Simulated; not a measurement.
Debugging a geometry optimisation of C2H6FNOSi, SMILES N[Si]1(F)CCO1 (the DFT code, driven from Python).

Contents of `c2h6fnosi.xyz`:
```text
12

N     0.93180   -2.00320    0.16640
Si    0.60670   -0.34320    0.45770
F     1.38000    0.19120    1.70150
C     0.30580    0.85590   -0.87350
C    -1.09870    1.01840   -0.11490
O    -1.01640   -0.17220    0.70240
H     1.11450   -2.40320    1.04860
H     0.04040   -2.34820   -0.15410
H     0.84360    1.76730   -0.89530
H     0.10870    0.42570   -1.84780
H    -2.00590    1.02520   -0.71140
H    -1.13360    1.93110    0.55450
```

Notebook, run cell by cell (the value of a cell's last expression is shown):

```python
import itertools
import warnings

import dft as az
from ase.data import atomic_numbers, covalent_radii
import numpy as np

config = {
    'basis': 'cc-pVDZ',
    'functional': 'CAM-B3LYP',
}
```

```python
warnings.simplefilter('ignore', az.DeckWarning)
```

```python
geometry = az.Crystal.molecule_from_extxyz('c2h6fnosi.xyz')
```

```python
job = (
    geometry.calculation()
    .basis(gaussian=config['basis'])
    .functional(config['functional'])
)
symbols = [site.symbol for site in geometry.cartesian_sites]
start = np.array([site.position_ang for site in geometry.cartesian_sites], dtype=float)
r = job.relax(force_tolerance=0.005, max_steps=30).run(cores=2, threads=1).report
end = np.array(r['positions_ang'])
```

    Traceback (most recent call last):
      File "<cell 4>", line 8, in <module>
        r = job.relax(force_tolerance=0.005, max_steps=30).run(cores=2, threads=1).report
            ~~~~~~~~~~~~~~~~~~~~~~~~~~~~~~~~~~~~~~~~~~~~~~~~~~^^^^^^^^^^^^^^^^^^^^
    TypeError: Calculation.run() got an unexpected keyword argument 'cores'

Find the fault and give the corrected session.

The fault: run() has no such keyword. The cap on steps that the faulty run carried goes too. The correction:

```diff
--- before
+++ after
@@
 start = np.array([site.position_ang for site in geometry.cartesian_sites], dtype=float)
-r = job.relax(force_tolerance=0.005, max_steps=30).run(cores=2, threads=1).report
+r = job.relax(force_tolerance=0.005).run(threads=1).report
 end = np.array(r['positions_ang'])
```

Run as a notebook:

(earlier cells as before)

**Cell 4**
```python
job = (
    geometry.calculation()
    .basis(gaussian=config['basis'])
    .functional(config['functional'])
)
symbols = [site.symbol for site in geometry.cartesian_sites]
start = np.array([site.position_ang for site in geometry.cartesian_sites], dtype=float)
r = job.relax(force_tolerance=0.005).run(threads=1).report
end = np.array(r['positions_ang'])
```

**Cell 5**
```python
for key in ('converged', 'free_energy_ev', 'reference_energy_ev', 'n_frozen', 'n_occupied', 'n_virtual'):
    print(f'{key:22s} {r[key]}')
```
Output:
```text
converged              True
free_energy_ev         -16303.345823802203
reference_energy_ev    -16303.345823802203
n_frozen               0
n_occupied             [28, 28]
n_virtual              [90, 90]
```

**Cell 6**
```python
radius = [covalent_radii[atomic_numbers[s]] for s in symbols]
span = lambda where, i, j: np.linalg.norm(where[i] - where[j])
bonded = [(i, j) for i, j in itertools.combinations(range(len(symbols)), 2) if min(span(start, i, j), span(end, i, j)) < 1.2 * (radius[i] + radius[j])]
print('pair        before    after (A)')
for i, j in bonded:
    print(f'{symbols[i]}{i}-{symbols[j]}{j}'.ljust(10), f'{span(start, i, j):8.4f} {span(end, i, j):8.4f}')
```
Output:
```text
pair        before    after (A)
N0-Si1       1.7164   1.7032
N0-H6        0.9857   1.0140
N0-H7        1.0081   1.0135
Si1-F2       1.5590   1.6385
Si1-C3       1.8167   1.8742
Si1-O5       1.6503   1.6889
C3-C4        1.6045   1.5461
C3-H8        1.0585   1.0975
C3-H9        1.0831   1.0982
C4-O5        1.4465   1.4554
C4-H10       1.0858   1.1007
C4-H11       1.1324   1.1010
```

**Cell 7**
```python
charges = r['charge_distribution']
print('dipole moment', round(4.803205 * float(np.linalg.norm(charges['dipole_moment_e_ang'])), 3), 'D')
print('Mulliken:', [(s, round(q, 3)) for s, q in zip(symbols, charges['mulliken_charges_e'])])
with open('c2h6fnosi_opt.xyz', 'w') as handle:
    handle.write(f'{len(symbols)}\nrelaxed C2H6FNOSi\n')
    handle.writelines(f'{s:2s} {x:11.6f} {y:11.6f} {z:11.6f}\n' for s, (x, y, z) in zip(symbols, end))
```
Output:
```text
dipole moment 2.321 D
Mulliken: [('N', -0.257), ('Si', 0.667), ('F', -0.309), ('C', -0.208), ('C', 0.168), ('O', -0.411), ('H', 0.113), ('H', 0.107), ('H', 0.039), ('H', 0.034), ('H', 0.026), ('H', 0.032)]
```

File `c2h6fnosi_opt.xyz` afterwards:
```text
12
relaxed C2H6FNOSi
N     0.779957   -2.032070    0.275938
Si    0.471560   -0.375309    0.522495
F     1.555343    0.066307    1.669208
C     0.229598    0.913844   -0.816193
C    -1.147836    1.111674   -0.142382
O    -1.120942    0.066656    0.870223
H     1.435239   -2.522641    0.874371
H     0.073421   -2.647138   -0.110880
H     0.892027    1.788450   -0.787130
H     0.171085    0.535370   -1.845467
H    -2.002502    0.944381   -0.815583
H    -1.260049    2.095276    0.339499
```

Total energies depend on the basis set; only differences at equal settings carry meaning. The end point is the stationary point reached from this start; no frequency run checks that it is a minimum, and the basis set is modest. Timing: 4 min on 1 thread of Arm Neoverse N1 (shared host), peak memory 0.42 GiB.
